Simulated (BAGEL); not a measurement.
# HF/cc-pVDZ (density fitting with qzvpp-jkfit) run of CH4AlNO (SMILES N[C](=O)[AlH2])

What is the vertical singlet–triplet gap of CH4AlNO at HF/cc-pVDZ (density fitting with qzvpp-jkfit)? 

The calculation is run with BAGEL 1.2.2.

1 further run of the same task is left out (set aside as unsound or not needed).

## 1. The structure to begin with

CH4AlNO has 8 atoms, charge 0, and is taken as a singlet. SMILES: `N[C](=O)[AlH2]`. Geometry: relaxed at PBE0-D4/def2-TZVP. This is one conformer, not always the lowest.

Bond lengths: N1–C2 1.358 Å, C2–O3 1.222 Å, C2–Al4 2.013 Å, N1–H5 1.004 Å, N1–H6 1.010 Å, Al4–H7 1.578 Å, Al4–H8 1.593 Å. Angles: N1–C2–O3 121.6°, N1–C2–Al4 120.9°, O3–C2–Al4 117.5°, C2–N1–H5 121.5°, C2–N1–H6 119.5°, C2–Al4–H7 117.8°, C2–Al4–H8 120.0°, H5–N1–H6 119.0°, H7–Al4–H8 122.2°.

## 2. A single-point energy at HF/cc-pVDZ (density fitting with qzvpp-jkfit)

input.json reads:

```json
{ "bagel": [

{
  "title": "molecule",
  "basis": "cc-pvdz.json",
  "df_basis": "qzvpp-jkfit",
  "angstrom": "true",
  "geometry": [
    { "atom": "N", "xyz": [       0.485000,       0.783600,       1.120300 ] },
    { "atom": "C", "xyz": [      -0.361200,       0.556400,       0.082300 ] },
    { "atom": "O", "xyz": [      -1.264800,       1.333400,      -0.188100 ] },
    { "atom": "Al", "xyz": [      -0.166600,      -1.082600,      -1.070200 ] },
    { "atom": "H", "xyz": [       1.228100,       0.145700,       1.341300 ] },
    { "atom": "H", "xyz": [       0.368500,       1.613300,       1.684600 ] },
    { "atom": "H", "xyz": [      -1.194900,      -1.277800,      -2.250500 ] },
    { "atom": "H", "xyz": [       0.998000,      -2.129000,      -0.775700 ] }
  ]
},

{ "title": "hf" },

{ "title": "print", "file": "orbitals.molden", "orbitals": "true" }

]}
```

The basis set cc-pVDZ is read from a file made from the Basis Set Exchange's data (not shown).

Launch:

```
$ BAGEL_NUM_THREADS=1 BAGEL input.json > input.out
```

Output:

```text
* using 1 threads per process

  ===============================================================
  ===============================================================

  *** Geometry ***

  { "atom" : "N", "xyz" : [      0.916517,      1.480789,      2.117060 ] },
  { "atom" : "C", "xyz" : [     -0.682569,      1.051444,      0.155524 ] },
  { "atom" : "O", "xyz" : [     -2.390126,      2.519761,     -0.355457 ] },
  { "atom" : "Al", "xyz" : [     -0.314828,     -2.045818,     -2.022385 ] },
  { "atom" : "H", "xyz" : [      2.320773,      0.275333,      2.534690 ] },
  { "atom" : "H", "xyz" : [      0.696364,      3.048695,      3.183433 ] },
  { "atom" : "H", "xyz" : [     -2.258034,     -2.414692,     -4.252829 ] },
  { "atom" : "H", "xyz" : [      1.885947,     -4.023227,     -1.465861 ] },

  Number of auxiliary basis functions:      429

  Since a DF basis is specified, we compute 2- and 3-index integrals:
    o Being stored without compression. Storage requirement is 0.022 GB

  Number of basis functions:       80
  Number of electrons      :       38

    * METHOD: MOLECULE                             0.18

  *** RHF ***

  === Nuclear Repulsion ===
   140.2311292414

      * DIIS with orbital gradients will be used.

  === RHF iteration (cc-pvdz.json) ===
      0       -411.18375769          0.01730653           0.04
      1       -411.33528045          0.01232293           0.04
      2       -411.42092206          0.00206851           0.04
      3       -411.42366967          0.00110051           0.04
      4       -411.42444956          0.00019490           0.04
      5       -411.42451589          0.00010261           0.04
      6       -411.42453361          0.00004786           0.04
      7       -411.42453817          0.00001014           0.04
      8       -411.42453831          0.00000394           0.04
      9       -411.42453832          0.00000137           0.04
     10       -411.42453832          0.00000032           0.04
     11       -411.42453832          0.00000015           0.04
     12       -411.42453832          0.00000005           0.04
     13       -411.42453832          0.00000001           0.04
     14       -411.42453832          0.00000001           0.04
    * SCF iteration converged.

    * Permanent dipole moment:
           (   -1.140671,     0.665043,    -0.600184) a.u.

    * METHOD: HF                                   0.75

    * METHOD: PRINT                                0.02

  ===============================================================
```

Run time: 1.1 s. Hardware: 1 thread of Arm Neoverse V1, shared host; peak memory 0.1 GiB.

## 3. The triplet at the same level

hf.json reads:

```json
{ "bagel" : [

{
  "title" : "molecule",
  "basis" : "cc-pvdz.json",
  "df_basis" : "qzvpp-jkfit",
  "angstrom" : true,
  "geometry" : [
    { "atom" : "N", "xyz" : [    0.485000,    0.783600,    1.120300 ] },
    { "atom" : "C", "xyz" : [   -0.361200,    0.556400,    0.082300 ] },
    { "atom" : "O", "xyz" : [   -1.264800,    1.333400,   -0.188100 ] },
    { "atom" : "Al", "xyz" : [   -0.166600,   -1.082600,   -1.070200 ] },
    { "atom" : "H", "xyz" : [    1.228100,    0.145700,    1.341300 ] },
    { "atom" : "H", "xyz" : [    0.368500,    1.613300,    1.684600 ] },
    { "atom" : "H", "xyz" : [   -1.194900,   -1.277800,   -2.250500 ] },
    { "atom" : "H", "xyz" : [    0.998000,   -2.129000,   -0.775700 ] }
  ]
},
{
  "title" : "uhf",
  "charge" : 0,
  "nopen" : 2
},
{
  "title" : "print",
  "file" : "orbitals.molden",
  "orbitals" : true
}

]}
```

The basis set cc-pVDZ is read from a file made from the Basis Set Exchange's data (not shown).

Launch:

```
$ BAGEL_NUM_THREADS=1 BAGEL hf.json > hf.out
```

Output:

```text
* using 1 threads per process

  ===============================================================
  ===============================================================

  *** Geometry ***

  { "atom" : "N", "xyz" : [      0.916517,      1.480789,      2.117060 ] },
  { "atom" : "C", "xyz" : [     -0.682569,      1.051444,      0.155524 ] },
  { "atom" : "O", "xyz" : [     -2.390126,      2.519761,     -0.355457 ] },
  { "atom" : "Al", "xyz" : [     -0.314828,     -2.045818,     -2.022385 ] },
  { "atom" : "H", "xyz" : [      2.320773,      0.275333,      2.534690 ] },
  { "atom" : "H", "xyz" : [      0.696364,      3.048695,      3.183433 ] },
  { "atom" : "H", "xyz" : [     -2.258034,     -2.414692,     -4.252829 ] },
  { "atom" : "H", "xyz" : [      1.885947,     -4.023227,     -1.465861 ] },

  Number of auxiliary basis functions:      429

  Since a DF basis is specified, we compute 2- and 3-index integrals:
    o Being stored without compression. Storage requirement is 0.022 GB

  Number of basis functions:       80
  Number of electrons      :       38

    * METHOD: MOLECULE                             0.18

  *** Open-shell HF ***

  === Nuclear Repulsion ===
   140.2311292414

      * DIIS with orbital gradients will be used.

  === UHF iteration (cc-pvdz.json) ===
      0       -411.03452944          0.03341136           0.08
      1       -411.18373123          0.02775477           0.08
      2       -411.24629039          0.01920254           0.08
      3       -411.31616129          0.00343891           0.08
      4       -411.32218195          0.00228742           0.08
      5       -411.32785906          0.00174529           0.08
      6       -411.33346316          0.00089856           0.08
      7       -411.33467046          0.00034589           0.08
      8       -411.33475523          0.00020478           0.08
      9       -411.33480512          0.00011726           0.08
     10       -411.33483144          0.00006112           0.08
     11       -411.33483718          0.00003377           0.08
     12       -411.33483919          0.00001580           0.08
     13       -411.33483955          0.00000887           0.08
     14       -411.33483971          0.00000547           0.08
     15       -411.33483976          0.00000390           0.09
     16       -411.33483979          0.00000215           0.09
     17       -411.33483980          0.00000159           0.09
     18       -411.33483981          0.00000098           0.09
     19       -411.33483981          0.00000062           0.08
     20       -411.33483981          0.00000035           0.09
     21       -411.33483981          0.00000017           0.08
     22       -411.33483981          0.00000008           0.09
     23       -411.33483981          0.00000004           0.09
     24       -411.33483981          0.00000003           0.09
     25       -411.33483981          0.00000002           0.09
     26       -411.33483981          0.00000001           0.09
     27       -411.33483981          0.00000001           0.09
     28       -411.33483981          0.00000001           0.09
    * SCF iteration converged.

    * S^2 (UHF) is 2.0244

    * Permanent dipole moment:
           (   -0.620482,    -0.968437,    -1.418985) a.u.

    * METHOD: UHF                                  2.59

    * METHOD: PRINT                                0.02

  ===============================================================
```

It took 2.9 s on 1 thread of Arm Neoverse V1, shared host; peak memory 0.1 GiB.

## 4. Outcome

At HF/cc-pVDZ (density fitting with qzvpp-jkfit):

```
                                        quantity          value
                           singlet: total energy  -411.42454 Eh
                          singlet: dipole moment         3.69 D
                            singlet: HOMO energy      -10.03 eV
                            singlet: LUMO energy        0.75 eV
                          singlet: HOMO–LUMO gap       10.78 eV
                           triplet: total energy  -411.33484 Eh
                          triplet: dipole moment         4.64 D
                                   triplet: ⟨S²⟩          2.024
vertical energy of the triplet above the singlet       2.441 eV
```

In words: At this shape the triplet lies 2.44 eV (56 kcal/mol) above the singlet.
